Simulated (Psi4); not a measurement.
**CH4AlClO (SMILES C[O][AlH][Cl]): CCSD/6-31G(d) (spherical functions, sweep point 3)**

Aim: the energy change on altering one bond length of CH4AlClO at CCSD/6-31G* (spherical functions, sweep point 3), from 2 runs. 

The calculation is run with Psi4 1.11.

### Step 1. The system as given

CH4AlClO: 8 atoms, total charge 0, spin state singlet. SMILES: `C[O][AlH][Cl]`. The coordinates come from a PBE0-D4/def2-TZVP relaxation. This is one conformer, not always the lowest.

Bond lengths: C1–O2 1.400 Å, O2–Al3 1.672 Å, Al3–Cl4 2.097 Å, C1–H5 1.094 Å, C1–H6 1.096 Å, C1–H7 1.094 Å, Al3–H8 1.563 Å. Angles: C1–O2–Al3 136.5°, O2–Al3–Cl4 118.9°, O2–C1–H5 109.9°, O2–C1–H6 112.3°, O2–C1–H7 109.8°, O2–Al3–H8 119.8°, Cl4–Al3–H8 121.3°, H5–C1–H6 108.3°, H5–C1–H7 108.0°, H6–C1–H7 108.3°.

### Step 2. The energy at CCSD/6-31G(d) (spherical functions, sweep point 3)

ch4alclo.dat reads:

```
memory 1600 mb

molecule molecule1 {
  C      0.132200     1.250600     0.263000
  O      0.645300     0.052000    -0.246000
  Al     0.103400    -1.519700    -0.426600
  Cl    -1.829000    -2.007800     0.224400
  H      0.118400     2.012400    -0.522500
  H     -0.886500     1.136200     0.650000
  H      0.770200     1.612600     1.075000
  H      1.038000    -2.593300    -1.072900
  symmetry c1
}

set puream true
set scf_type pk
set num_frozen_docc 12

e = energy("ccsd/6-31G*")
```

Launch:

```sh
psi4 -n 1 ch4alclo.dat ch4alclo.out
```

ch4alclo.out:

```text
Psi4 1.11 release

   => Loading Basis Set <=

    Name: 6-31G*
    Role: ORBITAL
    Keyword: BASIS

         ---------------------------------------------------------
                                   SCF
                              RHF Reference
                        1 Threads,   1525 MiB Core
         ---------------------------------------------------------

  ==> Geometry <==

    Molecular point group: c1
    Full point group: C1

    Geometry (in Angstrom), charge = 0, multiplicity = 1:

       Center              X                  Y                   Z               Mass
    ------------   -----------------  -----------------  -----------------  -----------------
         C            0.645221115826     2.242235164081     0.308877892942    12.000000000000
         O            1.158321115826     1.043635164081    -0.200122107058    15.994914619570
         AL           0.616421115826    -0.528064835919    -0.380722107058    26.981538530000
         CL          -1.315978884174    -1.016164835919     0.270277892942    34.968852682000
         H            0.631421115826     3.004035164081    -0.476622107058     1.007825032230
         H           -0.373478884174     2.127835164081     0.695877892942     1.007825032230
         H            1.283221115826     2.604235164081     1.120877892942     1.007825032230
         H            1.551021115826    -1.601664835919    -1.027022107058     1.007825032230

  Running in c1 symmetry.

  Rotational constants: A =      0.30895  B =      0.08236  C =      0.06583 [cm^-1]
  Rotational constants: A =   9262.11632  B =   2469.22418  C =   1973.56601 [MHz]
  Nuclear repulsion =  196.040773346777712

  Charge       = 0
  Multiplicity = 1
  Electrons    = 48
  Nalpha       = 24
  Nbeta        = 24

  ==> Algorithm <==

  SCF Algorithm Type is PK.
  DIIS enabled.
  MOM disabled.
  Fractional occupation disabled.
  Guess Type is SAD.
  Energy threshold   = 1.00e-08
  Density threshold  = 1.00e-08
  Integral threshold = 1.00e-12

  ==> Primary Basis <==

  Basis Set: 6-31G*
    Blend: 6-31G*
    Number of shells: 36
    Number of basis functions: 72
    Number of Cartesian functions: 76
    Spherical Harmonics?: true
    Max angular momentum: 2

  ==> Integral Setup <==

  Using in-core PK algorithm.
   Calculation information:
      Number of atoms:                   8
      Number of AO shells:              36
      Number of primitives:            100
      Number of atomic orbitals:        76
      Number of basis functions:        72

      Integral cutoff                 1.00e-12
      Number of threads:                 1

  Performing in-core PK
  Using 6909012 doubles for integral storage.
  We computed 193302 shell quartets total.
  Whereas there are 222111 unique shell quartets.

  ==> DiskJK: Disk-Based J/K Matrices <==

    J tasked:                  Yes
    K tasked:                  Yes
    wK tasked:                  No
    Memory [MiB]:             1144
    Schwarz Cutoff:          1E-12

  Minimum eigenvalue in the overlap matrix is 1.3657905634E-02.
  Reciprocal condition number of the overlap matrix is 2.9104642180E-03.
    Using symmetric orthogonalization.

  ==> Pre-Iterations <==

  SCF Guess: Superposition of Atomic Densities via on-the-fly atomic UHF (no occupation information).

   -------------------------
    Irrep   Nso     Nmo
   -------------------------
     A         72      72
   -------------------------
    Total      72      72
   -------------------------

  ==> Iterations <==

                        Total Energy        Delta E     RMS |[F,P]|

   @RHF iter SAD:  -815.55676571089066   -8.15557e+02   0.00000e+00
   @RHF iter   1:  -816.46349635526212   -9.06731e-01   6.07429e-03 ADIIS/DIIS
   @RHF iter   2:  -816.52236809239344   -5.88717e-02   3.96460e-03 ADIIS/DIIS
   @RHF iter   3:  -816.55255433070965   -3.01862e-02   4.87533e-04 ADIIS/DIIS
   @RHF iter   4:  -816.55334129355595   -7.86963e-04   1.07437e-04 ADIIS/DIIS
   @RHF iter   5:  -816.55338935645705   -4.80629e-05   2.23093e-05 DIIS
   @RHF iter   6:  -816.55339207018915   -2.71373e-06   5.61794e-06 DIIS
   @RHF iter   7:  -816.55339229240542   -2.22216e-07   1.61874e-06 DIIS
   @RHF iter   8:  -816.55339231090068   -1.84953e-08   4.86103e-07 DIIS
   @RHF iter   9:  -816.55339231250809   -1.60742e-09   8.36055e-08 DIIS
   @RHF iter  10:  -816.55339231255482   -4.67253e-11   2.02539e-08 DIIS
   @RHF iter  11:  -816.55339231255732   -2.50111e-12   5.41955e-09 DIIS
  Energy and wave function converged.

  ==> Post-Iterations <==

    Orbital Energies [Eh]
    ---------------------

    Doubly Occupied:

       1A   -104.799427     2A    -58.502430     3A    -20.550015
       4A    -11.277078     5A    -10.540653     6A     -8.008410
       7A     -8.006691     8A     -8.006482     9A     -4.926740
      10A     -3.242202    11A     -3.240952    12A     -3.238898
      13A     -1.335327    14A     -1.077407    15A     -0.923311
      16A     -0.663248    17A     -0.625128    18A     -0.620125
      19A     -0.552393    20A     -0.487242    21A     -0.471840
      22A     -0.459461    23A     -0.453756    24A     -0.450248

    Virtual:

      25A      0.072368    26A      0.110305    27A      0.146706
      28A      0.189532    29A      0.246148    30A      0.306125
      31A      0.314859    32A      0.321756    33A      0.331406
      34A      0.371413    35A      0.391218    36A      0.453578
      37A      0.549956    38A      0.604109    39A      0.676681
      40A      0.681102    41A      0.692635    42A      0.737599
      43A      0.752186    44A      0.777083    45A      0.790267
      46A      0.851790    47A      0.917597    48A      1.027580
      49A      1.122842    50A      1.130641    51A      1.159506
      52A      1.169236    53A      1.200133    54A      1.233433
      55A      1.246099    56A      1.289331    57A      1.350471
      58A      1.359393    59A      1.490913    60A      1.553147
      61A      1.632632    62A      1.825137    63A      1.926742
      64A      1.975831    65A      2.144956    66A      2.429711
      67A      2.475555    68A      2.510576    69A      2.542896
      70A      2.724148    71A      2.880659    72A      3.158095

    Final Occupation by Irrep:
              A
    DOCC [    24 ]
    NA   [    24 ]
    NB   [    24 ]

  @RHF Final Energy:  -816.55339231255732

   => Energetics <=

    Nuclear Repulsion Energy =            196.0407733467777120
    One-Electron Energy =               -1520.2693995672918845
    Two-Electron Energy =                 507.6752339079567946
    Total Energy =                       -816.5533923125573210

Computation Completed

Properties will be evaluated at   0.000000,   0.000000,   0.000000 [a0]

Properties computed using the SCF density matrix

 Multipole Moments:

 ------------------------------------------------------------------------------------
     Multipole            Electronic (a.u.)      Nuclear  (a.u.)        Total (a.u.)
 ------------------------------------------------------------------------------------

 L = 1.  Multiply by 2.5417464519 to convert [e a0] to [Debye]
 Dipole X            :         -3.2645922            3.5374040            0.2728118
 Dipole Y            :         -6.7578434            7.1758341            0.4179907
 Dipole Z            :         -0.4017613            0.3982387           -0.0035226
 Magnitude           :                                                    0.4991542

 ------------------------------------------------------------------------------------

	total time  =          1 seconds =       0.02 minutes
 MINTS: Wrapper to libmints.

   Calculation information:
      Number of threads:                 1
      Number of atoms:                   8
      Number of AO shells:              36
      Number of SO shells:              36
      Number of primitives:            100
      Number of atomic orbitals:        76
      Number of basis functions:        72

      Number of irreps:                  1
      Integral cutoff                 1.00e-12
      Number of functions per irrep: [  72 ]

 OEINTS: Overlap, kinetic, potential, dipole, and quadrupole integrals
         stored in file 35.

      Computing two-electron integrals...done
      Computed 3040667 non-zero two-electron integrals.
        Stored in file 33.

	Wfn Parameters:
	--------------------
	Wavefunction         = CCSD
	Number of irreps     = 1
	Number of MOs        = 72
	Number of active MOs = 60
	AO-Basis             = NONE
	Semicanonical        = false
	Reference            = RHF
	Print Level          = 1

	IRREP	# MOs	# FZDC	# DOCC	# SOCC	# VIRT	# FZVR
	-----	-----	------	------	------	------	------
	 A	   72	    12	    12	    0	    48	    0
	Transforming integrals...
	IWL integrals will be deleted.
	(OO|OO)...
	Presorting SO-basis two-electron integrals.
	Sorting File: SO Ints (nn|nn) nbuckets = 1
	Constructing frozen core operators
	Starting first half-transformation.
	Sorting half-transformed integrals.
	First half integral transformation complete.
	Starting second half-transformation.
	Two-electron integral transformation complete.
	(OO|OV)...
	Starting second half-transformation.
	Two-electron integral transformation complete.
	(OO|VV)...
	Starting second half-transformation.
	Two-electron integral transformation complete.
	(OV|OO)...
	Starting first half-transformation.
	Sorting half-transformed integrals.
	First half integral transformation complete.
	Starting second half-transformation.
	Two-electron integral transformation complete.
	(OV|OV)...
	Starting second half-transformation.
	Two-electron integral transformation complete.
	(OV|VV)...
	Starting second half-transformation.
	Two-electron integral transformation complete.
	(VV|OO)...
	Starting first half-transformation.
	Sorting half-transformed integrals.
	First half integral transformation complete.
	Starting second half-transformation.
	Two-electron integral transformation complete.
	(VV|OV)...
	Starting second half-transformation.
	Two-electron integral transformation complete.
	(VV|VV)...
	Starting second half-transformation.
	Two-electron integral transformation complete.
	Frozen core energy     =   -919.51544188917853

	Size of irrep 0 of <ab|cd> integrals:      5.308 (MW) /     42.467 (MB)
	Total:                                     5.308 (MW) /     42.467 (MB)

	Size of irrep 0 of <ia|bc> integrals:      1.327 (MW) /     10.617 (MB)
	Total:                                     1.327 (MW) /     10.617 (MB)

	Size of irrep 0 of tijab amplitudes:       0.332 (MW) /      2.654 (MB)
	Total:                                     0.332 (MW) /      2.654 (MB)

	Nuclear Rep. energy          =    196.04077334677771
	SCF energy                   =   -816.55339231255732
	One-electron energy          =   -169.91847387885704
	Two-electron energy          =     76.83975010870188
	Reference energy             =   -816.55339231255596

	total time  =          1 seconds =       0.02 minutes
            **************************
            *                        *
            *        CCENERGY        *
            *                        *
            **************************

    Nuclear Rep. energy (wfn)     =  196.040773346777712
    SCF energy          (wfn)     = -816.553392312557321
    Reference energy    (file100) = -816.553392312555957

    Input parameters:
    -----------------
    Wave function   =     CCSD
    Reference wfn   =     RHF
    Brueckner       =     No
    Memory (Mbytes) =     1600.0
    Maxiter         =     50
    R_Convergence   =     1.0e-07
    E_Convergence   =     1.0e-06
    Restart         =     Yes
    DIIS            =     Yes
    AO Basis        =     NONE
    ABCD            =     NEW
    Cache Level     =     2
    Cache Type      =     LOW
    Print Level     =     1
    Num. of threads =     1
    # Amps to Print =     10
    Print MP2 Amps? =     No
    Analyze T2 Amps =     No
    Print Pair Ener =     No
    Local CC        =     No
    SCS-MP2         =     False
    SCSN-MP2        =     False
    SCS-CCSD        =     False

MP2 correlation energy -0.4813227104613439
                Solving CC Amplitude Equations
                ------------------------------
  Iter             Energy              RMS        T1Diag      D1Diag    New D1Diag    D2Diag
  ----     ---------------------    ---------   ----------  ----------  ----------   --------
     0        -0.481322710461344    0.000e+00    0.000000    0.000000    0.000000    0.120699
     1        -0.502442866665423    7.120e-02    0.009624    0.030820    0.030820    0.122764
     2        -0.515193778620033    2.440e-02    0.010160    0.031752    0.031752    0.128851
     3        -0.518577865422565    1.209e-02    0.012189    0.040257    0.040257    0.131376
     4        -0.518539907965014    3.140e-03    0.012763    0.042959    0.042959    0.131825
     5        -0.518544958650281    1.394e-03    0.013008    0.044435    0.044435    0.131931
     6        -0.518550026275044    4.694e-04    0.013101    0.045050    0.045050    0.131916
     7        -0.518540765345149    1.482e-04    0.013119    0.045196    0.045196    0.131897
     8        -0.518540497425786    4.583e-05    0.013122    0.045234    0.045234    0.131894
     9        -0.518541442502351    1.474e-05    0.013122    0.045241    0.045241    0.131894
    10        -0.518540960608564    5.375e-06    0.013122    0.045243    0.045243    0.131893
    11        -0.518541054509334    1.776e-06    0.013122    0.045242    0.045242    0.131893
    12        -0.518541031306982    5.866e-07    0.013122    0.045242    0.045242    0.131893
    13        -0.518541050626553    2.241e-07    0.013122    0.045242    0.045242    0.131893
    14        -0.518541055079054    7.786e-08    0.013122    0.045242    0.045242    0.131893

    Iterations converged.

    Largest TIA Amplitudes:
              8   0         0.0282916604
             11   0         0.0258394805
              4   0        -0.0166590265
              6   1        -0.0132223392
              9   1        -0.0131824973
              8   5        -0.0118052058
              3   1        -0.0114125460
              4   7         0.0095306224
             10   2         0.0089613155
              4  24         0.0084138911

    Largest TIjAb Amplitudes:
      4   4   7   7        -0.0261920856
      8   8  26  26        -0.0230001302
      3   3   9   9        -0.0211754553
     10  10  26  26        -0.0207264692
     11  11  32  32        -0.0197241255
      4   4  24  24        -0.0189348424
      8   8  30  30        -0.0176178760
      8   8  15  15        -0.0175062713
      5   5   9   9        -0.0171987733
     11  11   7   7        -0.0170546090

    SCF energy       (wfn)                    = -816.553392312557321
    Reference energy (file100)                = -816.553392312555957

    Opposite-spin MP2 correlation energy      =   -0.360243249727266
    Same-spin MP2 correlation energy          =   -0.121079460734078
    Singles MP2 correlation energy            =   -0.000000000000000
    MP2 correlation energy                    =   -0.481322710461344
      * MP2 total energy                      = -817.034715023017270

    Opposite-spin CCSD correlation energy     =   -0.407192922968540
    Same-spin CCSD correlation energy         =   -0.111348132110514
    Singles CCSD correlation energy           =    0.000000000000000
    CCSD correlation energy                   =   -0.518541055079054
      * CCSD total energy                     = -817.071933367634983

    Psi4 run time: 0:00:07.42
```

Run time: 8.4 s. Hardware: 1 thread of Intel Xeon 6975P-C (Granite Rapids), shared host; peak memory 0.37 GiB.

(Part 1 of 2 ends here.)
